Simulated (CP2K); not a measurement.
# CH6BFOSi (SMILES O[SiH2]CBF) at GFN2-xTB

Aim: the energy difference between two shapes of CH6BFOSi at GFN2-xTB, from 2 runs. The job is set up through an ASE script.

The results are computed with CP2K 2026.2.

5 further runs of the same task are left out: 2 that didn't finish, 3 set aside as unsound or not needed.

## Step 1: The molecule

CH6BFOSi: 11 atoms, total charge 0, spin state singlet. SMILES: `O[SiH2]CBF`. The coordinates come from a GFN2-xTB relaxation. This is one conformer, not always the lowest.

Bond lengths: O1–Si2 1.621 Å, Si2–C3 1.926 Å, C3–B4 1.545 Å, B4–F5 1.332 Å, O1–H6 0.955 Å, Si2–H7 1.465 Å, Si2–H8 1.458 Å, C3–H9 1.089 Å, C3–H10 1.085 Å, B4–H11 1.175 Å. Some angles: O1–Si2–C3 110.0°, Si2–C3–B4 107.2°, C3–B4–F5 118.4°, O1–Si2–H7 110.2°, O1–Si2–H8 104.6°, C3–Si2–H7 109.5°, C3–Si2–H8 109.5°, Si2–O1–H6 121.5°, Si2–C3–H9 105.5°, Si2–C3–H10 109.1°.

## Step 2: Energy and forces at GFN2-xTB

molecule.xyz reads:

```xyz
11

O     -1.900580    -0.243070     0.554560
Si    -0.457820    -0.971550     0.672160
C      0.946710     0.271760     0.236530
B      0.625730     0.854820    -1.157560
F     -0.355430     1.750360    -1.259700
H     -2.036700     0.505530    -0.022930
H     -0.394640    -2.119330    -0.235440
H     -0.352570    -1.354390     2.075230
H      0.918480     1.029420     1.018500
H      1.902300    -0.238300     0.294140
H      1.104510     0.514770    -2.175480
```

job.py reads:

```python
import numpy as np
from ase.io import read
from ase.calculators.cp2k import CP2K

atoms = read("molecule.xyz")
atoms.set_cell([11.9, 11.9, 12.3])
atoms.center()
cp2k_input = """
&FORCE_EVAL
   METHOD QS
   &DFT
      CHARGE 0
      MULTIPLICITY 1
      &QS
         METHOD XTB
         EPS_DEFAULT 1.0E-10
         &XTB
            GFN_TYPE TBLITE
            &TBLITE
               METHOD GFN2
            &END TBLITE
            CHECK_ATOMIC_CHARGES F
         &END XTB
      &END QS
      &POISSON
         PERIODIC NONE
         POISSON_SOLVER ANALYTIC
      &END POISSON
      &SCF
         SCF_GUESS ATOMIC
         EPS_SCF 1.0E-06
         MAX_SCF 150
         ADDED_MOS 4
         &DIAGONALIZATION
            ALGORITHM STANDARD
         &END DIAGONALIZATION
         &MIXING
            METHOD DIRECT_P_MIXING
            ALPHA 0.4
         &END MIXING
      &END SCF
      &PRINT
         &MOMENTS
            PERIODIC F
            REFERENCE COM
            MAX_MOMENT 1
         &END MOMENTS
         &MO ON
            ENERGIES T
            OCCUPATION_NUMBERS T
            NDIGITS 6
            &EACH
               QS_SCF 0
            &END EACH
            ADD_LAST NUMERIC
         &END MO
         &HIRSHFELD OFF
         &END HIRSHFELD
      &END PRINT
   &END DFT
   &SUBSYS
   &END SUBSYS
&END FORCE_EVAL
"""
calculator = CP2K(command="cp2k.psmp -s", label="run", inp=cp2k_input, basis_set=None, basis_set_file=None, potential_file=None, pseudo_potential=None, xc=None, cutoff=None, max_scf=None, charge=None, uks=False,
            force_eval_method=None, print_level="LOW", poisson_solver=None, stress_tensor=False)
atoms.calc = calculator
e = atoms.get_potential_energy()
f = atoms.get_forces()
print(f"energy = {e:.6f} eV")
print("forces (eV/angstrom):")
for s, v in zip(atoms.get_chemical_symbols(), f):
    print(f"{s:2s} {v[0]:10.5f} {v[1]:10.5f} {v[2]:10.5f}")
```

Started as:

```bash
$ OMP_NUM_THREADS=1 python job.py
```

Log:

```text
energy = -464.185328 eV
forces (eV/angstrom):
O    -0.00740   -0.00244   -0.00292
Si    0.00426    0.00172   -0.00166
C     0.00461    0.00296   -0.00015
B    -0.02043   -0.01090    0.00025
F     0.00790    0.00082    0.00014
H     0.00416    0.00205    0.00334
H    -0.00142    0.00018   -0.00087
H     0.00199    0.00017   -0.00063
H     0.00035    0.00167    0.00086
H     0.00003    0.00020    0.00338
H     0.00595    0.00358   -0.00174
```

run.out:

```text
CP2K| version string:                                       CP2K version 2026.2
 CP2K| Input file name                                                   run.inp

 GLOBAL| Basis set file name                                           BASIS_SET
 GLOBAL| Potential file name                                           POTENTIAL
 GLOBAL| Coordinate file name                                      __STD_INPUT__
 GLOBAL| Method name                                                        CP2K
 GLOBAL| Project name                                                        run
 GLOBAL| Run type                                                   ENERGY_FORCE
 GLOBAL| FFT library                                                       FFTW3
 GLOBAL| Diagonalization library                                       ScaLAPACK
 GLOBAL| Global print level                                                  LOW
 GLOBAL| Total number of message passing processes                             1
 GLOBAL| Number of threads for this process                                    1
 GLOBAL| CPU model name                                                  UNKNOWN

 GENERATE|  Preliminary Number of Bonds generated:                             0
 GENERATE|  Achieved consistency in connectivity generation.

 *** WARNING in qs_kind_types.F:2330 :: Information provided in the input ***
[... 8 lines left out ...]
 *** WARNING in qs_kind_types.F:2330 :: Information provided in the input ***
[... 65 lines left out ...]
  Step     Update method      Time    Convergence         Total energy    Change
[... 22 lines left out ...]
  Repulsive potential energy:                                   0.13480178553494
[... 2 lines left out ...]
  Non-self consistent dispersion energy:                        0.00000613411541
[... 4 lines left out ...]
  Total energy:                                               -17.05849767917215
[... 3 lines left out ...]
 TB_DIPOLE| Ref. Point [Bohr]      10.73926402      11.85778211      11.61596933
[... 2 lines left out ...]
 TB_DIPOLE| Derivative [a.u.]       0.00000000       0.00000000       0.00000000
[... 39 lines left out ...]
 -------------------------------------------------------------------------------
```

It took 1.5 s on 1 thread of Arm Neoverse N1, shared host; peak memory 0.14 GiB.

## Step 3: The distorted shape, same level

molecule.xyz reads:

```xyz
11

O     -1.911235    -0.235761     0.515540
Si    -0.398350    -0.976552     0.672680
C      0.929147     0.251464     0.233194
B      0.654468     0.823819    -1.162869
F     -0.354033     1.761004    -1.247104
H     -2.052817     0.483792    -0.031573
H     -0.393641    -2.124157    -0.265903
H     -0.375482    -1.354716     2.072569
H      0.884779     1.007659     0.986807
H      1.918513    -0.251353     0.314622
H      1.070981     0.531025    -2.146796
```

calc.py reads:

```python
import numpy as np
from ase.io import read
from ase.calculators.cp2k import CP2K

atoms = read("molecule.xyz")
atoms.set_cell([12.0, 11.9, 12.2])
atoms.center()
cp2k_input = """
&FORCE_EVAL
  METHOD QUICKSTEP
  &DFT
    ! Quickstep
    &QS
      METHOD XTB
      EPS_DEFAULT 1.0E-10
      &XTB
        GFN_TYPE TBLITE
        &TBLITE
          METHOD GFN2
        &END TBLITE
        CHECK_ATOMIC_CHARGES F
      &END XTB
    &END QS
    ! cluster boundary conditions
    &POISSON
      PERIODIC NONE
      POISSON_SOLVER ANALYTIC
    &END POISSON
    &SCF
      SCF_GUESS ATOMIC
      EPS_SCF 1.0E-06
      MAX_SCF 150
      ADDED_MOS 4
      &DIAGONALIZATION
        ALGORITHM STANDARD
      &END DIAGONALIZATION
      &MIXING
        METHOD DIRECT_P_MIXING
        ALPHA 0.4
      &END MIXING
    &END SCF
    &PRINT
      &MOMENTS
        PERIODIC F
        REFERENCE COM
        MAX_MOMENT 1
      &END MOMENTS
      &MO ON
        ENERGIES T
        OCCUPATION_NUMBERS T
        NDIGITS 6
        &EACH
          QS_SCF 0
        &END EACH
        ADD_LAST NUMERIC
      &END MO
      &HIRSHFELD OFF
      &END HIRSHFELD
    &END PRINT
  &END DFT
  ! structure
  &SUBSYS
  &END SUBSYS
&END FORCE_EVAL
"""
calculator = CP2K(command="cp2k.psmp -s", label="qs", inp=cp2k_input, basis_set=None, basis_set_file=None, potential_file=None, pseudo_potential=None, xc=None, cutoff=None, max_scf=None, charge=None, uks=False,
            force_eval_method=None, print_level="LOW", poisson_solver=None, stress_tensor=False)
atoms.calc = calculator
e = atoms.get_potential_energy()
f = atoms.get_forces()
print(f"energy = {e:.6f} eV")
print("forces (eV/angstrom):")
for s, v in zip(atoms.get_chemical_symbols(), f):
    print(f"{s:2s} {v[0]:10.5f} {v[1]:10.5f} {v[2]:10.5f}")
```

Started as:

```bash
$ OMP_NUM_THREADS=1 python calc.py
```

Log:

```text
energy = -463.912043 eV
forces (eV/angstrom):
O     1.71905   -2.46355    1.54785
Si   -2.64014   -0.21296   -0.36308
C     1.70332   -0.20791   -0.37285
B    -1.88976    1.52196    1.24021
F     0.92635   -0.81368    0.08800
H    -0.20931    1.67791   -1.30267
H     0.08248    0.20319    0.23474
H     0.08141   -0.02414    0.10234
H     0.02443    0.53078    0.48941
H    -0.61980    0.34693   -0.05548
H     0.82197   -0.55853   -1.60847
```

qs.out:

```text
CP2K| version string:                                       CP2K version 2026.2
 CP2K| Input file name                                                    qs.inp

 GLOBAL| Basis set file name                                           BASIS_SET
 GLOBAL| Potential file name                                           POTENTIAL
 GLOBAL| Coordinate file name                                      __STD_INPUT__
 GLOBAL| Method name                                                        CP2K
 GLOBAL| Project name                                                         qs
 GLOBAL| Run type                                                   ENERGY_FORCE
 GLOBAL| FFT library                                                       FFTW3
 GLOBAL| Diagonalization library                                       ScaLAPACK
 GLOBAL| Global print level                                                  LOW
 GLOBAL| Total number of message passing processes                             1
 GLOBAL| Number of threads for this process                                    1
 GLOBAL| CPU model name                                                  UNKNOWN

 GENERATE|  Preliminary Number of Bonds generated:                             0
 GENERATE|  Achieved consistency in connectivity generation.

 *** WARNING in qs_kind_types.F:2330 :: Information provided in the input ***
[... 8 lines left out ...]
 *** WARNING in qs_kind_types.F:2330 :: Information provided in the input ***
[... 65 lines left out ...]
  Step     Update method      Time    Convergence         Total energy    Change
[... 23 lines left out ...]
  Repulsive potential energy:                                   0.14559573807170
[... 2 lines left out ...]
  Non-self consistent dispersion energy:                        0.00000602107324
[... 4 lines left out ...]
  Total energy:                                               -17.04845461511787
[... 3 lines left out ...]
 TB_DIPOLE| Ref. Point [Bohr]      10.86523226      11.84311889      11.48677677
[... 2 lines left out ...]
 TB_DIPOLE| Derivative [a.u.]       0.00000000       0.00000000       0.00000000
[... 39 lines left out ...]
 -------------------------------------------------------------------------------
```

Wall time 1.5 s (1 thread of Arm Neoverse N1, shared host); peak memory 0.14 GiB.

## Step 4: Outcome

At GFN2-xTB:

```
                                                  quantity         value
                                 first shape: total energy  -17.05850 Eh
    first shape: dipole moment (from atomic charges alone)        1.46 D
                                  first shape: HOMO energy     -10.88 eV
                                  first shape: LUMO energy      -6.28 eV
                                first shape: HOMO–LUMO gap       4.60 eV
                             distorted shape: total energy  -17.04845 Eh
distorted shape: dipole moment (from atomic charges alone)        2.03 D
                              distorted shape: HOMO energy     -11.14 eV
                              distorted shape: LUMO energy      -6.54 eV
                            distorted shape: HOMO–LUMO gap       4.60 eV
                    energy change with the atoms displaced      0.273 eV
```

**Reading.** With the atoms displaced the energy rises by 0.27 eV (26.4 kJ/mol). The dipole (first shape) comes from point charges on the atoms alone, without atomic dipoles, so it is partial. The dipole (distorted shape) comes from point charges on the atoms alone, without atomic dipoles, so it is partial.
